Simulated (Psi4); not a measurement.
**[BF4]− (tetrafluoroborate): BLYP/aug-cc-pVDZ**

Aim: the vertical ionisation energy of [BF4]− (tetrafluoroborate) at BLYP/aug-cc-pVDZ, from 2 runs. 

Program for the calculation: Psi4 1.11.

5 further runs of the same task are left out: 4 that didn't finish, 1 set aside as unsound or not needed. Runs told in other sessions of the task aren't counted.

### Step 1. Starting point

The species is [BF4]− (5 atoms), meant as a singlet with charge -1. SMILES: `F[B-](F)(F)F`. The shape is that of a PBE0-D4/def2-TZVPD optimisation.

Bond lengths: F1–B2 1.406 Å, B2–F3 1.406 Å, B2–F4 1.406 Å, B2–F5 1.406 Å. Angles: F1–B2–F3 109.5°, F1–B2–F4 109.5°, F1–B2–F5 109.5°, F3–B2–F4 109.5°, F3–B2–F5 109.5°, F4–B2–F5 109.5°.

### Step 2. The energy at BLYP/aug-cc-pVDZ

bf4.dat

```
memory 2200 mb

molecule mol {
  -1 1
  F     -0.10790336    -0.07596699     2.65317548
  B      0.00000000     0.00000000     0.00018897
  F      1.79316112    -1.75933502    -0.86398278
  F     -2.38577923    -0.60301161    -1.00098793
  F      0.70052147     2.43831362    -0.78839374
  units au
  symmetry c1
}

set basis aug-cc-pVDZ
set puream true
set e_convergence 1e-09
set d_convergence 1e-08
set scf_type pk
set dft_radial_points 99
set dft_spherical_points 590

energy_value, wavefunction = energy("blyp", return_wfn=True)
```

The run is started by

```sh
$ psi4 bf4.dat bf4.out -n 1
```

bf4.out:

```text
[...]
  Running in c1 symmetry.
[...]
  Nuclear repulsion =  179.786669173934229
[...]
  Multiplicity = 1
[...]
  Nalpha       = 21
  Nbeta        = 21
[...]
    Number of basis functions: 115
[...]
   @RKS iter   1:  -424.27732316012703   -4.73496e-01   7.56163e-03 ADIIS/DIIS
[...]
   @RKS iter   9:  -424.54121714601308   -2.76827e-10   4.63956e-09 DIIS
[...]
    Orbital Energies [Eh]
    ---------------------
    Doubly Occupied:
       1A    -24.072848     2A    -24.072800     3A    -24.072778
       4A    -24.072775     5A     -6.446660     6A     -0.894658
       7A     -0.841160     8A     -0.841096     9A     -0.841088
      10A     -0.289751    11A     -0.235617    12A     -0.235591
      13A     -0.235588    14A     -0.148441    15A     -0.148438
      16A     -0.131569    17A     -0.131559    18A     -0.131558
      19A     -0.096146    20A     -0.096145    21A     -0.096125
[...]
  @RKS Final Energy:  -424.54121714601308
   => Energetics <=
    Nuclear Repulsion Energy =            179.7866691739342286
    One-Electron Energy =                -959.2121327868580920
    Two-Electron Energy =                 401.0987222633718829
    DFT Exchange-Correlation Energy =     -46.2144757964610875
    Empirical Dispersion Energy =           0.0000000000000000
    VV10 Nonlocal Energy =                  0.0000000000000000
    Total Energy =                       -424.5412171460130821
[...]
 Multipole Moments:
 ------------------------------------------------------------------------------------
     Multipole            Electronic (a.u.)      Nuclear  (a.u.)        Total (a.u.)
 ------------------------------------------------------------------------------------
 L = 1.  Multiply by 2.5417464519 to convert [e a0] to [Debye]
 Dipole X            :          0.0000294           -0.0000000            0.0000294
 Dipole Y            :         -0.0000464           -0.0000000           -0.0000464
 Dipole Z            :          0.0005548           -0.0000444            0.0005103
 Magnitude           :                                                    0.0005133
[...]
```

Run time: 24 s. Hardware: 1 thread of Intel Xeon Platinum 8259CL at 2.50GHz (Skylake/Cascade Lake), shared host; peak memory 0.78 GiB.

### Step 3. Doublet neutral BF4: energy and forces at UBLYP/aug-cc-pVDZ

run.py

```python
import psi4

psi4.set_memory(2200000000)
psi4.set_num_threads(1)
psi4.core.set_output_file('bf4.out', False)

mol = psi4.geometry("""
0 2
F     -0.057100    -0.040200     1.404000
B      0.000000     0.000000     0.000100
F      0.948900    -0.931000    -0.457200
F     -1.262500    -0.319100    -0.529700
F      0.370700     1.290300    -0.417200
units angstrom
symmetry c1
no_reorient
no_com
""")

psi4.set_options({
    'basis': 'aug-cc-pVDZ',
    'reference': 'uks',
    'puream': True,
    'e_convergence': 1e-09,
    'd_convergence': 1e-08,
    'scf_type': 'pk',
    'dft_radial_points': 99,
    'dft_spherical_points': 590,
    'maxiter': 100,
})

result, w = psi4.gradient("blyp", molecule=mol, return_wfn=True)
psi4.oeprop(w, "DIPOLE", "MULLIKEN_CHARGES", "WIBERG_LOWDIN_INDICES", title="BLYP")
print('gradient / Eh bohr^-1')
print(result.np.round(6))
print(f'energy = {w.energy():.10f} Eh')
for k, v in sorted(psi4.core.scalar_variables().items()):
    print(f'{k:45s} {v:18.10f}')
```

The run is started by

```sh
$ python run.py
```

bf4.out:

```text
[...]
  Running in c1 symmetry.
[...]
  Nuclear repulsion =  179.786669064899513
[...]
  Multiplicity = 2
[...]
  Nalpha       = 21
  Nbeta        = 20
[...]
    Number of basis functions: 115
[...]
   @UKS iter   1:  -424.18782700079248   -3.84000e-01   5.02154e-03 DIIS/ADIIS
[...]
   @UKS iter  30:  -424.30714781628382   -1.00044e-11   6.07763e-09 DIIS
[...]
   @S^2 Observed:                7.517125092E-01
[...]
  @UKS Final Energy:  -424.30714781628382
   => Energetics <=
    Nuclear Repulsion Energy =            179.7866690648995132
    One-Electron Energy =                -947.0796852820460572
    Two-Electron Energy =                 388.7858684441317223
    DFT Exchange-Correlation Energy =     -45.8000000432690584
    Empirical Dispersion Energy =           0.0000000000000000
    VV10 Nonlocal Energy =                  0.0000000000000000
    Total Energy =                       -424.3071478162838162
  UHF NO Occupations:
  HONO-2 :   19  A 1.9997395
  HONO-1 :   20  A 1.9997393
[...]
  -Total Gradient:
     Atom            X                  Y                   Z
    ------   -----------------  -----------------  -----------------
       1        0.001807654373     0.005328847621    -0.009992029754
       2        0.000007204538    -0.000006267670     0.000057230416
       3       -0.010613922188     0.004280458027     0.000639618038
       4        0.011228244904    -0.001778924183     0.001335887505
       5       -0.002416262153    -0.007800981849     0.008014312955
[...]
 Multipole Moments:
 ------------------------------------------------------------------------------------
     Multipole            Electronic (a.u.)      Nuclear  (a.u.)        Total (a.u.)
 ------------------------------------------------------------------------------------
 L = 1.  Multiply by 2.5417464519 to convert [e a0] to [Debye]
 Dipole X            :          0.0000207           -0.0000000            0.0000207
 Dipole Y            :          0.0000346            0.0000000            0.0000346
 Dipole Z            :          0.0007735           -0.0007559            0.0000177
 Magnitude           :                                                    0.0000440
[...]
  Mulliken Charges: (a.u.)
   Center  Symbol    Alpha    Beta     Spin     Total
       1     F     4.75099  4.48508  0.26591 -0.23607
       2     B     1.99560  2.06002 -0.06443  0.94438
       3     F     4.75112  4.48497  0.26615 -0.23609
       4     F     4.75114  4.48497  0.26617 -0.23611
       5     F     4.75115  4.48495  0.26620 -0.23611
   Total alpha = 21.00000, Total beta = 20.00000, Total charge =  0.00000
  Wiberg Bond Indices using Orthogonal Lowdin Orbitals:
  Total Bond Index:
[...]
```

Standard output:

```text
gradient / Eh bohr^-1
[[ 1.8080e-03  5.3290e-03 -9.9920e-03]
 [ 7.0000e-06 -6.0000e-06  5.7000e-05]
 [-1.0614e-02  4.2800e-03  6.4000e-04]
 [ 1.1228e-02 -1.7790e-03  1.3360e-03]
 [-2.4160e-03 -7.8010e-03  8.0140e-03]]
energy = -424.3071478163 Eh
CURRENT ENERGY                                   -424.3071478163
CURRENT REFERENCE ENERGY                         -424.3071478163
DD SOLVATION ENERGY                                 0.0000000000
DFT FUNCTIONAL TOTAL ENERGY                      -424.3071478163
DFT TOTAL ENERGY                                 -424.3071478163
DFT VV10 ENERGY                                     0.0000000000
DFT XC ENERGY                                     -45.8000000433
GRID ELECTRONS ALPHA                               20.9999999061
GRID ELECTRONS BETA                                19.9999999285
GRID ELECTRONS TOTAL                               40.9999998346
NUCLEAR REPULSION ENERGY                          179.7866690649
ONE-ELECTRON ENERGY                              -947.0796852820
PCM POLARIZATION ENERGY                             0.0000000000
PE ENERGY                                           0.0000000000
SCF ITERATION ENERGY                             -424.3071478163
SCF ITERATIONS                                     30.0000000000
SCF TOTAL ENERGY                                 -424.3071478163
TWO-ELECTRON ENERGY                               388.7858684441
XC GRID RADIAL POINTS                              99.0000000000
XC GRID SPHERICAL POINTS                          590.0000000000
XC GRID TOTAL POINTS                           284242.0000000000
```

Wall time 1.9 min (1 thread of Intel Xeon Platinum 8259CL at 2.50GHz (Skylake/Cascade Lake), shared host); peak memory 0.79 GiB.

### Step 4. Outcome

At BLYP/aug-cc-pVDZ:

```
                                                             quantity          value
                                         singlet [BF4]−: total energy  -424.54122 Eh
                                          singlet [BF4]−: HOMO energy       -2.62 eV
                                          singlet [BF4]−: LUMO energy        4.00 eV
singlet [BF4]−: HOMO–LUMO gap (to an unbound level, set by the basis)        6.62 eV
                                    doublet neutral BF4: total energy  -424.30715 Eh
                                   doublet neutral BF4: dipole moment         0.00 D
              doublet neutral BF4: HOMO energy (highest over α and β)      -10.28 eV
               doublet neutral BF4: LUMO energy (lowest over α and β)      -10.20 eV
                                            doublet neutral BF4: ⟨S²⟩          0.752
                        doublet neutral BF4: largest force on an atom     0.590 eV/Å
                  vertical detachment energy (to the doublet neutral)       6.369 eV
```

**Reading.** The vertical ionisation energy comes to 6.37 eV (615 kJ/mol). −ε(HOMO) before ionisation, 2.62 eV, is 3.75 eV below this ionisation energy. Mulliken charges (doublet neutral BF4) run from -0.24 on F4 to +0.94 on B2; in a basis this large or diffuse they mean little.
